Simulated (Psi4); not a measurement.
**C2H2ClSi− (SMILES C#C[SiH-]Cl) at MP3/def2-SVPD**

Aim: the vertical singlet–triplet gap of C2H2ClSi− at MP3/def2-SVPD, from 2 runs. 

The results are computed with Psi4 1.11.

5 further runs of the same task are left out: 3 that didn't finish, 2 set aside as unsound or not needed.

## (1) The system as given

C2H2ClSi−: 6 atoms, total charge -1, spin state singlet. As SMILES, `C#C[SiH-]Cl`. The coordinates come from a GFN2-xTB relaxation.

Bond lengths: C1–C2 1.207 Å, C2–Si3 1.864 Å, Si3–Cl4 2.314 Å, C1–H5 1.058 Å, Si3–H6 1.496 Å. Angles: C1–C2–Si3 165.5°, C2–Si3–Cl4 98.2°, C2–C1–H5 176.1°, C2–Si3–H6 98.2°, Cl4–Si3–H6 94.0°.

## (2) A single-point energy at MP3/def2-SVPD

The input, input.json:

```json
{
 "schema_name": "qcschema_input",
 "schema_version": 1,
 "molecule": {
  "schema_name": "qcschema_molecule",
  "schema_version": 2,
  "symbols": ["C", "C", "Si", "Cl", "H", "H"],
  "geometry": [1.43373521, 1.02319221, -2.752405, 0.47299845, 0.65324053, -0.71660304, -0.1787114, 0.20293769, 2.715801, -0.97027988, -4.0964916, 2.64416149, 2.15734914, 1.30780386, -4.59348957, -2.91509152, 0.90931731, 2.70253513],
  "molecular_charge": -1,
  "molecular_multiplicity": 1,
  "fix_symmetry": "c1",
  "fix_com": true,
  "fix_orientation": true
 },
 "driver": "energy",
 "model": {
  "method": "mp3",
  "basis": "def2-SVPD"
 },
 "keywords": {
  "puream": true,
  "e_convergence": 1e-09,
  "d_convergence": 1e-08,
  "scf_type": "pk",
  "num_frozen_docc": 12,
  "mp_type": "conv"
 }
}
```

Run with:

```console
$ psi4 --qcschema input.json -n 1 --memory 1600MB
```

stdout:

```text
[...]
  Running in c1 symmetry.
[...]
  Nuclear repulsion =  157.032059116498033
[...]
  Multiplicity = 1
[...]
  Nalpha       = 23
  Nbeta        = 23
[...]
    Number of basis functions: 107
[...]
   @RHF iter   1:  -824.94453627170105   -1.09785e+00   3.22499e-03 DIIS/ADIIS
[...]
   @RHF iter  13:  -825.04061165509131   -2.46700e-11   8.26348e-09 DIIS
[...]
    Orbital Energies [Eh]
    ---------------------
    Doubly Occupied:
       1A   -104.580437     2A    -68.579706     3A    -11.072996
       4A    -11.063656     5A    -10.339827     6A     -7.814151
       7A     -7.812619     8A     -7.812519     9A     -5.943485
      10A     -4.052133    11A     -4.051349    12A     -4.049938
      13A     -0.860500    14A     -0.846968    15A     -0.590628
      16A     -0.515255    17A     -0.344293    18A     -0.301507
      19A     -0.272230    20A     -0.249372    21A     -0.242023
      22A     -0.233146    23A     -0.106408
[...]
  @RHF Final Energy:  -825.04061165509131
   => Energetics <=
    Nuclear Repulsion Energy =            157.0320591164980328
    One-Electron Energy =               -1460.6750513560616582
    Two-Electron Energy =                 478.6023805844723711
    Total Energy =                       -825.0406116550913111
[...]
 Multipole Moments:
 ------------------------------------------------------------------------------------
     Multipole            Electronic (a.u.)      Nuclear  (a.u.)        Total (a.u.)
 ------------------------------------------------------------------------------------
 L = 1.  Multiply by 2.5417464519 to convert [e a0] to [Debye]
 Dipole X            :          8.5886508           -8.3140580            0.2745929
 Dipole Y            :         55.9006185          -54.5235119            1.3771065
 Dipole Z            :        -62.6300946           60.2669566           -2.3631379
 Magnitude           :                                                    2.7488624
[...]
	SCS-MP2 Total Energy (a.u.)        :  -825.54177316684275
	SOS-MP2 Total Energy (a.u.)        :  -825.53729154835491
[...]
	SOS-PI-MP2 Total Energy (a.u.)     :  -825.57549769399054
[...]
	MP2 Total Energy (a.u.)            :  -825.55073640381829
[...]
	SCS-MP3 Total Energy (a.u.)        :  -825.54953254297845
[...]
	MP3 Total Energy (a.u.)            :  -825.58177390836101
[...]
```

The result, in JSON:

```text
{
 "driver": "energy",
 "model": {
  "method": "mp3",
  "basis": "def2-SVPD"
 },
 "success": true,
 "return_result": -825.581773908361,
 "properties": {
  "calcinfo_nbasis": 107,
  "calcinfo_nmo": 107,
  "calcinfo_nalpha": 23,
  "calcinfo_nbeta": 23,
  "calcinfo_natom": 6,
  "nuclear_repulsion_energy": 157.03205911649803,
  "return_energy": -825.581773908361,
  "scf_one_electron_energy": -1460.6750513560617,
  "scf_two_electron_energy": 478.60238058447237,
  "scf_dipole_moment": [0.27459286801021854, 1.377106539700776, -2.3631379432907806],
  "scf_total_energy": -825.0406116550913,
  "scf_iterations": 13,
  "mp2_same_spin_correlation_energy": -0.12806329237033098,
  "mp2_opposite_spin_correlation_energy": -0.3820614563566317,
  "mp2_singles_energy": 0.0,
  "mp2_doubles_energy": -0.5101247487269627,
  "mp2_correlation_energy": -0.5101247487269802,
  "mp2_total_energy": -825.5507364038183
 }
}
```

Wall time 18 s (1 thread of Intel Xeon Platinum 8175M at 2.50GHz (Skylake/Cascade Lake), shared host); peak memory 0.99 GiB.

## (3) The triplet, same level

The input, input.in:

```
memory 1600 MB

molecule system {
  -1 3
  C
  C 1 1.207217
  Si 2 1.864094 1 165.50515
  Cl 3 2.313709 2 98.23483 1 -109.43291
  H 1 1.057589 4 147.19647 3 170.95156
  H 3 1.495515 2 98.19876 1 155.24632
  symmetry c1
}

set basis def2-SVPD
set reference uhf
set puream true
set e_convergence 1e-09
set d_convergence 1e-08
set scf_type pk
set num_frozen_docc 12
set maxiter 200
set mp_type conv

e_tot, wfn = energy('mp3', return_wfn=True)
```

Run with:

```console
$ psi4 -i input.in -o input.out -n 1
```

input.out:

```text
[...]
  Running in c1 symmetry.
[...]
  Nuclear repulsion =  157.032046402477420
[...]
  Multiplicity = 3
[...]
  Nalpha       = 24
  Nbeta        = 22
[...]
    Number of basis functions: 107
[...]
   @UHF iter   1:  -824.74938420039325   -9.02699e-01   4.44113e-03 DIIS/ADIIS
[...]
   @UHF iter  24:  -824.95345061318358   -9.54969e-12   9.05429e-09 DIIS
[...]
   @S^2 Observed:                2.108924565E+00
[...]
    Orbital Energies [Eh]
    ---------------------
    Alpha Occupied:
       1A   -104.569419     2A    -68.621010     3A    -11.076442
       4A    -11.059406     5A    -10.330560     6A     -7.806997
       7A     -7.802462     8A     -7.801997     9A     -5.984448
      10A     -4.097091    11A     -4.095569    12A     -4.090239
      13A     -0.865329    14A     -0.851416    15A     -0.601094
      16A     -0.537716    17A     -0.356893    18A     -0.323091
      19A     -0.287738    20A     -0.251978    21A     -0.249894
      22A     -0.240179    23A     -0.199525    24A     -0.004187
    Alpha Virtual:
      25A      0.217191    26A      0.237418    27A      0.262944
[...]
  @UHF Final Energy:  -824.95345061318358
   => Energetics <=
    Nuclear Repulsion Energy =            157.0320464024774196
    One-Electron Energy =               -1460.2861479012294694
    Two-Electron Energy =                 478.3006508855684729
    Total Energy =                       -824.9534506131835769
  UHF NO Occupations:
  HONO-2 :   22  A 1.9723629
  HONO-1 :   23  A 1.0000000
[...]
 Multipole Moments:
 ------------------------------------------------------------------------------------
     Multipole            Electronic (a.u.)      Nuclear  (a.u.)        Total (a.u.)
 ------------------------------------------------------------------------------------
 L = 1.  Multiply by 2.5417464519 to convert [e a0] to [Debye]
 Dipole X            :         -3.5667481            3.3723940           -0.1943541
 Dipole Y            :         -0.7524558            0.6792315           -0.0732243
 Dipole Z            :          2.6959789           -3.2925980           -0.5966191
 Magnitude           :                                                    0.6317355
[...]
	SCS-MP2 Total Energy (a.u.)        :  -825.42801003096326
	SOS-MP2 Total Energy (a.u.)        :  -825.42057785912800
[...]
	SOS-PI-MP2 Total Energy (a.u.)     :  -825.45651072420071
[...]
	MP2 Total Energy (a.u.)            :  -825.44287437463367
[...]
	SCS-MP3 Total Energy (a.u.)        :  -825.43566080438825
[...]
	MP3 Total Energy (a.u.)            :  -825.47347746833373
[...]
```

Wall time 34 s (1 thread of Intel Xeon Platinum 8175M at 2.50GHz (Skylake/Cascade Lake), shared host); peak memory 1 GiB.

## (4) What came out

Level: MP3/def2-SVPD, 12 core orbitals frozen.

```
                                                           quantity          value
                                              singlet: total energy  -825.58177 Eh
                       singlet: HOMO energy (Hartree–Fock orbitals)       -2.90 eV
                       singlet: LUMO energy (Hartree–Fock orbitals)        5.92 eV
     singlet: HOMO–LUMO gap (to an unbound level, set by the basis)        8.81 eV
              singlet: correlation energy (12 core orbitals frozen)     -541.2 mEh
                                              triplet: total energy  -825.47348 Eh
triplet: HOMO energy (Hartree–Fock orbitals) (highest over α and β)       -0.11 eV
 triplet: LUMO energy (Hartree–Fock orbitals) (lowest over α and β)        5.00 eV
              triplet: correlation energy (12 core orbitals frozen)     -520.0 mEh
                         triplet: ⟨S²⟩ of the reference determinant          2.109
                   vertical energy of the triplet above the singlet       2.947 eV
```

In words: At this shape the triplet lies 2.95 eV (68 kcal/mol) above the singlet. ⟨S²⟩ (triplet) is 2.11 where a pure triplet has 2.00: the reference is spin-contaminated.
